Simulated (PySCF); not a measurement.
# C2H7FSSi: core binding energies at several levels of theory, part 3 of 4

PySCF 2.14.0. Atoms count from 0. The steps go on from the part before.

### 8 Core holes by ΔSCF: SCAN, X2C

Job settings and geometry (Å):

```
{"job": {"kind": "xps", "basis": "pcX-1"}, "charge": 0, "multiplicity": 1}
C      2.114597     0.897903     0.118978
S      0.481609     1.602211     0.519156
Si    -0.774831    -0.072201     0.064444
C     -2.543519     0.507006     0.445615
F     -3.429871    -0.521742     0.202639
H      2.183172     0.619397    -0.942070
H      2.854353     1.682602     0.326236
H      2.340749     0.025714     0.749382
H     -0.659966    -0.467253    -1.372569
H     -0.430047    -1.260936     0.901880
H     -2.809624     1.375580    -0.182351
H     -2.629202     0.823822     1.500007
```

With the program's defaults for keys left out, this is: delta-SCF UKS SCAN, pcX-1 on the ionised atom, pcseg-1 elsewhere, spin-free X2C.

Log:

```text
ground state, core basis on atom 0 (C), 123 functions
  cycle   1  E = -869.43593019  |g| = 4.60e-01
  cycle   2  E = -869.39013991  |g| = 6.89e-01
  cycle   3  E = -869.48047176  |g| = 8.62e-02
  cycle   4  E = -869.48183194  |g| = 3.27e-02
  cycle   5  E = -869.48209190  |g| = 8.18e-03
  cycle   6  E = -869.48210842  |g| = 2.49e-03
  cycle   7  E = -869.48211017  |g| = 5.79e-04
  cycle   8  E = -869.48211173  |g| = 2.06e-04
  E(ground) = -869.52791516 Eh
hole in C 1s of atom 0
  cycle   1  E = -858.19669642  |g| = 1.50e+00
  cycle   2  E = -856.30039250  |g| = 2.24e+00
  cycle   3  E = -858.48315856  |g| = 7.33e-01
  cycle   4  E = -858.72512287  |g| = 3.11e-01
  cycle   5  E = -858.75888570  |g| = 1.19e-01
  cycle   6  E = -858.76395025  |g| = 4.54e-02
  cycle   7  E = -858.76485128  |g| = 8.24e-03
  cycle   8  E = -858.76490295  |g| = 3.73e-03
  cycle   9  E = -858.76491836  |g| = 1.67e-03
  cycle  10  E = -858.76492307  |g| = 7.72e-04
  cycle  11  E = -858.76492329  |g| = 2.44e-04
  E(ion) = -858.81147386 Eh   <S^2> = 0.7756   hole on atom = 1.000   binding energy = 291.609 eV
ground state, core basis on atom 1 (S), 135 functions
  cycle   1  E = -869.62715813  |g| = 2.63e-01
  cycle   2  E = -869.62665703  |g| = 6.35e-02
  cycle   3  E = -869.62574659  |g| = 8.60e-02
  cycle   4  E = -869.62778947  |g| = 5.05e-03
  cycle   5  E = -869.62778944  |g| = 3.53e-03
  cycle   6  E = -869.62779390  |g| = 4.08e-04
  E(ground) = -869.65837141 Eh
hole in S 1s of atom 1
  cycle   1  E = -777.39458884  |g| = 5.08e+00
  cycle   2  E = -777.44539459  |g| = 2.25e+00
  cycle   3  E = -777.82517825  |g| = 1.22e+00
  cycle   4  E = -778.57696344  |g| = 2.90e-01
  cycle   5  E = -778.60385511  |g| = 1.45e-01
  cycle   6  E = -778.61134293  |g| = 4.30e-02
  cycle   7  E = -778.61193728  |g| = 1.38e-02
  cycle   8  E = -778.61203547  |g| = 2.56e-03
  cycle   9  E = -778.61204114  |g| = 1.26e-03
  cycle  10  E = -778.61204042  |g| = 5.45e-04
  cycle  11  E = -778.61204046  |g| = 2.09e-04
  E(ion) = -778.63503191 Eh   <S^2> = 0.7514   hole on atom = 1.000   binding energy = 2476.871 eV
hole in S 2p of atom 1
  cycle   1  E = -862.95206888  |g| = 1.52e+00
  cycle   2  E = -862.84624910  |g| = 1.27e+00
  cycle   3  E = -863.33693880  |g| = 3.31e-01
  cycle   4  E = -863.38620156  |g| = 1.48e-01
  cycle   5  E = -863.39230581  |g| = 6.39e-02
  cycle   6  E = -863.39386499  |g| = 1.59e-02
  cycle   7  E = -863.39396759  |g| = 6.16e-03
  cycle   8  E = -863.39398864  |g| = 1.38e-03
  cycle   9  E = -863.39398906  |g| = 9.29e-04
  cycle  10  E = -863.39399206  |g| = 3.64e-04
  E(ion) = -863.43260636 Eh   <S^2> = 0.7531   hole on atom = 1.001   binding energy = 169.412 eV
  2p3/2 = 169.191 eV   2p1/2 = 170.438 eV
ground state, core basis on atom 2 (Si), 135 functions
  cycle   1  E = -869.57775130  |g| = 1.81e-01
  cycle   2  E = -869.57759897  |g| = 4.23e-02
  cycle   3  E = -869.57733263  |g| = 4.69e-02
  cycle   4  E = -869.57805953  |g| = 6.28e-03
  cycle   5  E = -869.57806760  |g| = 1.04e-03
  cycle   6  E = -869.57807149  |g| = 1.84e-04
  E(ground) = -869.58235315 Eh
hole in Si 1s of atom 2
  cycle   1  E = -800.63052681  |g| = 4.35e+00
  cycle   2  E = -800.47449185  |g| = 2.23e+00
  cycle   3  E = -801.03959514  |g| = 9.84e-01
  cycle   4  E = -801.61519839  |g| = 3.63e-01
  cycle   5  E = -801.68814996  |g| = 1.19e-01
  cycle   6  E = -801.69367322  |g| = 4.93e-02
  cycle   7  E = -801.69458145  |g| = 1.69e-02
  cycle   8  E = -801.69473226  |g| = 4.99e-03
  cycle   9  E = -801.69474490  |g| = 1.71e-03
  cycle  10  E = -801.69474664  |g| = 4.67e-04
  E(ion) = -801.70852982 Eh   <S^2> = 0.7526   hole on atom = 1.000   binding energy = 1846.941 eV
hole in Si 2p of atom 2
  cycle   1  E = -865.28637521  |g| = 1.23e+00
  cycle   2  E = -864.95018105  |g| = 1.24e+00
  cycle   3  E = -865.50708756  |g| = 4.00e-01
  cycle   4  E = -865.60781048  |g| = 1.13e-01
  cycle   5  E = -865.61394082  |g| = 4.51e-02
  cycle   6  E = -865.61493809  |g| = 1.33e-02
  cycle   7  E = -865.61500714  |g| = 4.60e-03
  cycle   8  E = -865.61501794  |g| = 1.81e-03
  cycle   9  E = -865.61501935  |g| = 4.18e-04
  E(ion) = -865.63209823 Eh   <S^2> = 0.7529   hole on atom = 1.002   binding energy = 107.492 eV
  2p3/2 = 107.249 eV   2p1/2 = 107.870 eV
ground state, core basis on atom 3 (C), 123 functions
  cycle   1  E = -869.48057516  |g| = 5.13e-02
  cycle   2  E = -869.48018145  |g| = 6.20e-02
  cycle   3  E = -869.48127016  |g| = 7.65e-03
  cycle   4  E = -869.48128487  |g| = 4.13e-03
  cycle   5  E = -869.48128558  |g| = 1.24e-03
  cycle   6  E = -869.48128522  |g| = 1.54e-04
  E(ground) = -869.52698037 Eh
hole in C 1s of atom 3
  cycle   1  E = -858.16618761  |g| = 1.50e+00
  cycle   2  E = -855.28496753  |g| = 2.47e+00
  cycle   3  E = -858.22302183  |g| = 1.02e+00
  cycle   4  E = -858.64912810  |g| = 4.40e-01
  cycle   5  E = -858.71455497  |g| = 1.73e-01
  cycle   6  E = -858.72284710  |g| = 6.04e-02
  cycle   7  E = -858.72510725  |g| = 1.20e-02
  cycle   8  E = -858.72520812  |g| = 5.74e-03
  cycle   9  E = -858.72523467  |g| = 1.96e-03
  cycle  10  E = -858.72523775  |g| = 1.34e-03
  cycle  11  E = -858.72523898  |g| = 5.93e-04
  cycle  12  E = -858.72524022  |g| = 9.79e-05
  E(ion) = -858.77144868 Eh   <S^2> = 0.7729   hole on atom = 1.000   binding energy = 292.673 eV
ground state, core basis on atom 4 (F), 123 functions
  cycle   1  E = -869.47818959  |g| = 4.73e-02
  cycle   2  E = -869.47787339  |g| = 5.03e-02
  cycle   3  E = -869.47852662  |g| = 1.12e-02
  cycle   4  E = -869.47854864  |g| = 6.07e-03
  cycle   5  E = -869.47855173  |g| = 5.42e-04
  cycle   6  E = -869.47855120  |g| = 1.66e-04
  E(ground) = -869.52626374 Eh
hole in F 1s of atom 4
  cycle   1  E = -843.14998626  |g| = 2.57e+00
  cycle   2  E = -841.56379723  |g| = 2.50e+00
  cycle   3  E = -843.17282057  |g| = 1.13e+00
  cycle   4  E = -843.99356818  |g| = 2.84e-01
  cycle   5  E = -844.01525185  |g| = 1.14e-01
  cycle   6  E = -844.02089975  |g| = 4.55e-02
  cycle   7  E = -844.02221767  |g| = 5.56e-03
  cycle   8  E = -844.02223123  |g| = 2.84e-03
  cycle   9  E = -844.02223547  |g| = 6.26e-04
  cycle  10  E = -844.02223671  |g| = 2.60e-04
  E(ion) = -844.07558421 Eh   <S^2> = 0.7565   hole on atom = 1.000   binding energy = 692.548 eV
```

It took 29 s on 1 thread of Arm Neoverse V2, shared host; peak memory 0.5 GiB.

The holes in one table. −ε is the ground-state orbital energy:

```
       hole  stands for                  environment  ΔSCF (eV; 2p as the shell's mean)  −ε (eV)   ⟨S²⟩
  C1s on C0          C0    methyl carbon bonded to S                             291.61    274.7  0.776
  S1s on S1          S1       sulfur bonded to C, Si                            2476.87   2414.8  0.751
  S2p on S1          S1       sulfur bonded to C, Si                             169.61    158.0  0.753
Si1s on Si2         Si2  silicon bonded to C, S, 2 H                            1846.94   1794.0  0.753
Si2p on Si2         Si2  silicon bonded to C, S, 2 H                             107.46     96.8  0.753
  C1s on C3          C3   sp3 CH2 bonded to F and Si                             292.67    275.5  0.773
  F1s on F4          F4    fluorine on an sp3 carbon                             692.55    665.9  0.757
```

With the spin-orbit splitting: S1 2p3/2 169.19, 2p1/2 170.44 eV; Si2 2p3/2 107.25, 2p1/2 107.87 eV. The table gives each 2p level as the mean over the whole 2p shell (two parts 2p3/2, one part 2p1/2), which differs a little from the single hole in the log.

### 9 Core-electron binding energies: SCAN, X2C

The job, as its differences from that of step 8:

```diff
@@ -1,2 +1,2 @@
-{"job": {"kind": "xps", "basis": "pcX-1"}, "charge": 0, "multiplicity": 1}
+{"job": {"kind": "xps", "basis": "def2-TZVP"}, "charge": 0, "multiplicity": 1}
 C      2.114597     0.897903     0.118978
```

Level: delta-SCF UKS SCAN, def2-TZVP on the ionised atom, pcseg-1 elsewhere, spin-free X2C.

Log:

```text
ground state, core basis on atom 0 (C), 130 functions
  cycle   1  E = -869.45361714  |g| = 4.65e-01
  cycle   2  E = -869.40507592  |g| = 7.01e-01
  cycle   3  E = -869.49967430  |g| = 8.70e-02
  cycle   4  E = -869.50113249  |g| = 3.16e-02
  cycle   5  E = -869.50137931  |g| = 8.34e-03
  cycle   6  E = -869.50139431  |g| = 2.65e-03
  cycle   7  E = -869.50139871  |g| = 6.18e-04
  cycle   8  E = -869.50139760  |g| = 2.19e-04
  E(ground) = -869.54772106 Eh
hole in C 1s of atom 0
  cycle   1  E = -858.21437065  |g| = 1.46e+00
  cycle   2  E = -856.31514705  |g| = 2.12e+00
  cycle   3  E = -858.46028797  |g| = 7.63e-01
  cycle   4  E = -858.73212760  |g| = 2.98e-01
  cycle   5  E = -858.76284775  |g| = 1.25e-01
  cycle   6  E = -858.76897840  |g| = 4.50e-02
  cycle   7  E = -858.76988207  |g| = 9.34e-03
  cycle   8  E = -858.76994598  |g| = 4.04e-03
  cycle   9  E = -858.76996704  |g| = 1.92e-03
  cycle  10  E = -858.76997034  |g| = 9.14e-04
  cycle  11  E = -858.76997193  |g| = 2.72e-04
  E(ion) = -858.81657202 Eh   <S^2> = 0.7746   hole on atom = 1.000   binding energy = 292.009 eV
ground state, core basis on atom 1 (S), 132 functions
  cycle   1  E = -869.51867651  |g| = 4.82e-02
  cycle   2  E = -869.51800657  |g| = 6.44e-02
  cycle   3  E = -869.51929539  |g| = 7.98e-03
  cycle   4  E = -869.51930546  |g| = 2.95e-03
  cycle   5  E = -869.51930727  |g| = 7.18e-04
  cycle   6  E = -869.51930675  |g| = 2.83e-04
  E(ground) = -869.55259401 Eh
hole in S 1s of atom 1
  cycle   1  E = -777.26593514  |g| = 3.45e+00
  cycle   2  E = -774.74303476  |g| = 2.59e+00
  cycle   3  E = -770.00108940  |g| = 3.27e+00
  cycle   4  E = -778.11019332  |g| = 7.88e-01
  cycle   5  E = -778.19710450  |g| = 5.60e-01
  cycle   6  E = -778.34414943  |g| = 1.18e-01
  cycle   7  E = -778.34943428  |g| = 4.76e-02
  cycle   8  E = -778.35047551  |g| = 1.68e-02
  cycle   9  E = -778.35064072  |g| = 2.67e-03
  cycle  10  E = -778.35064429  |g| = 8.85e-04
  cycle  11  E = -778.35064534  |g| = 2.10e-04
  E(ion) = -778.37777453 Eh   <S^2> = 0.7514   hole on atom = 1.000   binding energy = 2480.993 eV
hole in S 2p of atom 1
  cycle   1  E = -862.83704997  |g| = 1.46e+00
  cycle   2  E = -860.73989428  |g| = 2.00e+00
  cycle   3  E = -862.78223736  |g| = 1.03e+00
  cycle   4  E = -863.24674031  |g| = 1.82e-01
  cycle   5  E = -863.26437805  |g| = 1.27e-01
  cycle   6  E = -863.27239891  |g| = 3.10e-02
  cycle   7  E = -863.27287506  |g| = 9.59e-03
  cycle   8  E = -863.27291983  |g| = 2.74e-03
  cycle   9  E = -863.27292317  |g| = 1.45e-03
  cycle  10  E = -863.27292327  |g| = 7.00e-04
  cycle  11  E = -863.27292405  |g| = 2.91e-04
  E(ion) = -863.31424042 Eh   <S^2> = 0.7534   hole on atom = 1.001   binding energy = 169.754 eV
  2p3/2 = 169.520 eV   2p1/2 = 170.743 eV
ground state, core basis on atom 2 (Si), 132 functions
  cycle   1  E = -869.53024363  |g| = 4.51e-02
  cycle   2  E = -869.53002070  |g| = 4.67e-02
  cycle   3  E = -869.53044581  |g| = 1.64e-02
  cycle   4  E = -869.53050727  |g| = 1.67e-03
  cycle   5  E = -869.53050759  |g| = 9.15e-04
  cycle   6  E = -869.53050350  |g| = 2.12e-04
  E(ground) = -869.53598532 Eh
hole in Si 1s of atom 2
  cycle   1  E = -800.56568626  |g| = 2.95e+00
  cycle   2  E = -800.25054376  |g| = 1.90e+00
  cycle   3  E = -800.91919755  |g| = 9.04e-01
  cycle   4  E = -801.47739151  |g| = 2.36e-01
  cycle   5  E = -801.50433665  |g| = 1.04e-01
  cycle   6  E = -801.50893665  |g| = 3.34e-02
  cycle   7  E = -801.50933304  |g| = 1.12e-02
  cycle   8  E = -801.50940048  |g| = 3.75e-03
  cycle   9  E = -801.50940892  |g| = 1.00e-03
  cycle  10  E = -801.50940896  |g| = 4.51e-04
  E(ion) = -801.52404776 Eh   <S^2> = 0.7525   hole on atom = 1.000   binding energy = 1850.699 eV
hole in Si 2p of atom 2
  cycle   1  E = -865.24027739  |g| = 1.19e+00
  cycle   2  E = -864.81837118  |g| = 1.24e+00
  cycle   3  E = -865.42545504  |g| = 4.52e-01
  cycle   4  E = -865.55813782  |g| = 1.09e-01
  cycle   5  E = -865.56363560  |g| = 4.76e-02
  cycle   6  E = -865.56472551  |g| = 1.50e-02
  cycle   7  E = -865.56481703  |g| = 3.76e-03
  cycle   8  E = -865.56482413  |g| = 1.73e-03
  cycle   9  E = -865.56482473  |g| = 3.94e-04
  E(ion) = -865.58388325 Eh   <S^2> = 0.7526   hole on atom = 1.003   binding energy = 107.542 eV
  2p3/2 = 107.305 eV   2p1/2 = 107.917 eV
ground state, core basis on atom 3 (C), 130 functions
  cycle   1  E = -869.50477050  |g| = 2.72e-02
  cycle   2  E = -869.50475564  |g| = 2.78e-02
  cycle   3  E = -869.50494510  |g| = 6.39e-03
  cycle   4  E = -869.50495244  |g| = 1.64e-03
  cycle   5  E = -869.50495283  |g| = 6.87e-04
  cycle   6  E = -869.50495419  |g| = 1.16e-04
  E(ground) = -869.55092843 Eh
hole in C 1s of atom 3
  cycle   1  E = -858.18892060  |g| = 1.46e+00
  cycle   2  E = -855.37284013  |g| = 2.31e+00
  cycle   3  E = -858.15710045  |g| = 1.09e+00
  cycle   4  E = -858.64020633  |g| = 4.70e-01
  cycle   5  E = -858.72210240  |g| = 1.87e-01
  cycle   6  E = -858.73157430  |g| = 6.73e-02
  cycle   7  E = -858.73449773  |g| = 1.43e-02
  cycle   8  E = -858.73462761  |g| = 6.64e-03
  cycle   9  E = -858.73466161  |g| = 2.02e-03
  cycle  10  E = -858.73466373  |g| = 1.55e-03
  cycle  11  E = -858.73466664  |g| = 5.81e-04
  cycle  12  E = -858.73466677  |g| = 1.03e-04
  E(ion) = -858.78082392 Eh   <S^2> = 0.7715   hole on atom = 1.000   binding energy = 293.069 eV
ground state, core basis on atom 4 (F), 130 functions
  cycle   1  E = -869.54163981  |g| = 5.18e-02
  cycle   2  E = -869.54117666  |g| = 7.12e-02
  cycle   3  E = -869.54187681  |g| = 1.17e-02
  cycle   4  E = -869.54189569  |g| = 3.99e-03
  cycle   5  E = -869.54189767  |g| = 3.92e-04
  E(ground) = -869.58967820 Eh
hole in F 1s of atom 4
  cycle   1  E = -843.19604044  |g| = 2.45e+00
  cycle   2  E = -841.62735860  |g| = 2.28e+00
  cycle   3  E = -843.09292357  |g| = 1.21e+00
  cycle   4  E = -844.03318974  |g| = 2.86e-01
  cycle   5  E = -844.05150119  |g| = 1.31e-01
  cycle   6  E = -844.05925287  |g| = 5.13e-02
  cycle   7  E = -844.06085615  |g| = 8.26e-03
  cycle   8  E = -844.06089061  |g| = 2.95e-03
  cycle   9  E = -844.06089401  |g| = 7.74e-04
  cycle  10  E = -844.06089326  |g| = 2.92e-04
  E(ion) = -844.11481487 Eh   <S^2> = 0.7563   hole on atom = 1.000   binding energy = 693.206 eV
```

Run time: 32 s. Hardware: 1 thread of Arm Neoverse V2, shared host; peak memory 0.5 GiB.

The holes in one table. −ε is the ground-state orbital energy:

| hole | stands for | environment | ΔSCF (eV; 2p as the shell's mean) | −ε (eV) | ⟨S²⟩ |
| --- | --- | --- | --- | --- | --- |
| C1s on C0 | C0 | methyl carbon bonded to S | 292.01 | 274.8 | 0.775 |
| S1s on S1 | S1 | sulfur bonded to C, Si | 2480.99 | 2416.0 | 0.751 |
| S2p on S1 | S1 | sulfur bonded to C, Si | 169.93 | 158.2 | 0.753 |
| Si1s on Si2 | Si2 | silicon bonded to C, S, 2 H | 1850.70 | 1794.8 | 0.753 |
| Si2p on Si2 | Si2 | silicon bonded to C, S, 2 H | 107.51 | 96.8 | 0.753 |
| C1s on C3 | C3 | sp3 CH2 bonded to F and Si | 293.07 | 275.5 | 0.772 |
| F1s on F4 | F4 | fluorine on an sp3 carbon | 693.21 | 666.6 | 0.756 |

With the spin-orbit splitting: S1 2p3/2 169.52, 2p1/2 170.74 eV; Si2 2p3/2 107.31, 2p1/2 107.92 eV. The table gives each 2p level as the mean over the whole 2p shell (two parts 2p3/2, one part 2p1/2), which differs a little from the single hole in the log.

(Part 3 of 4 ends here.)
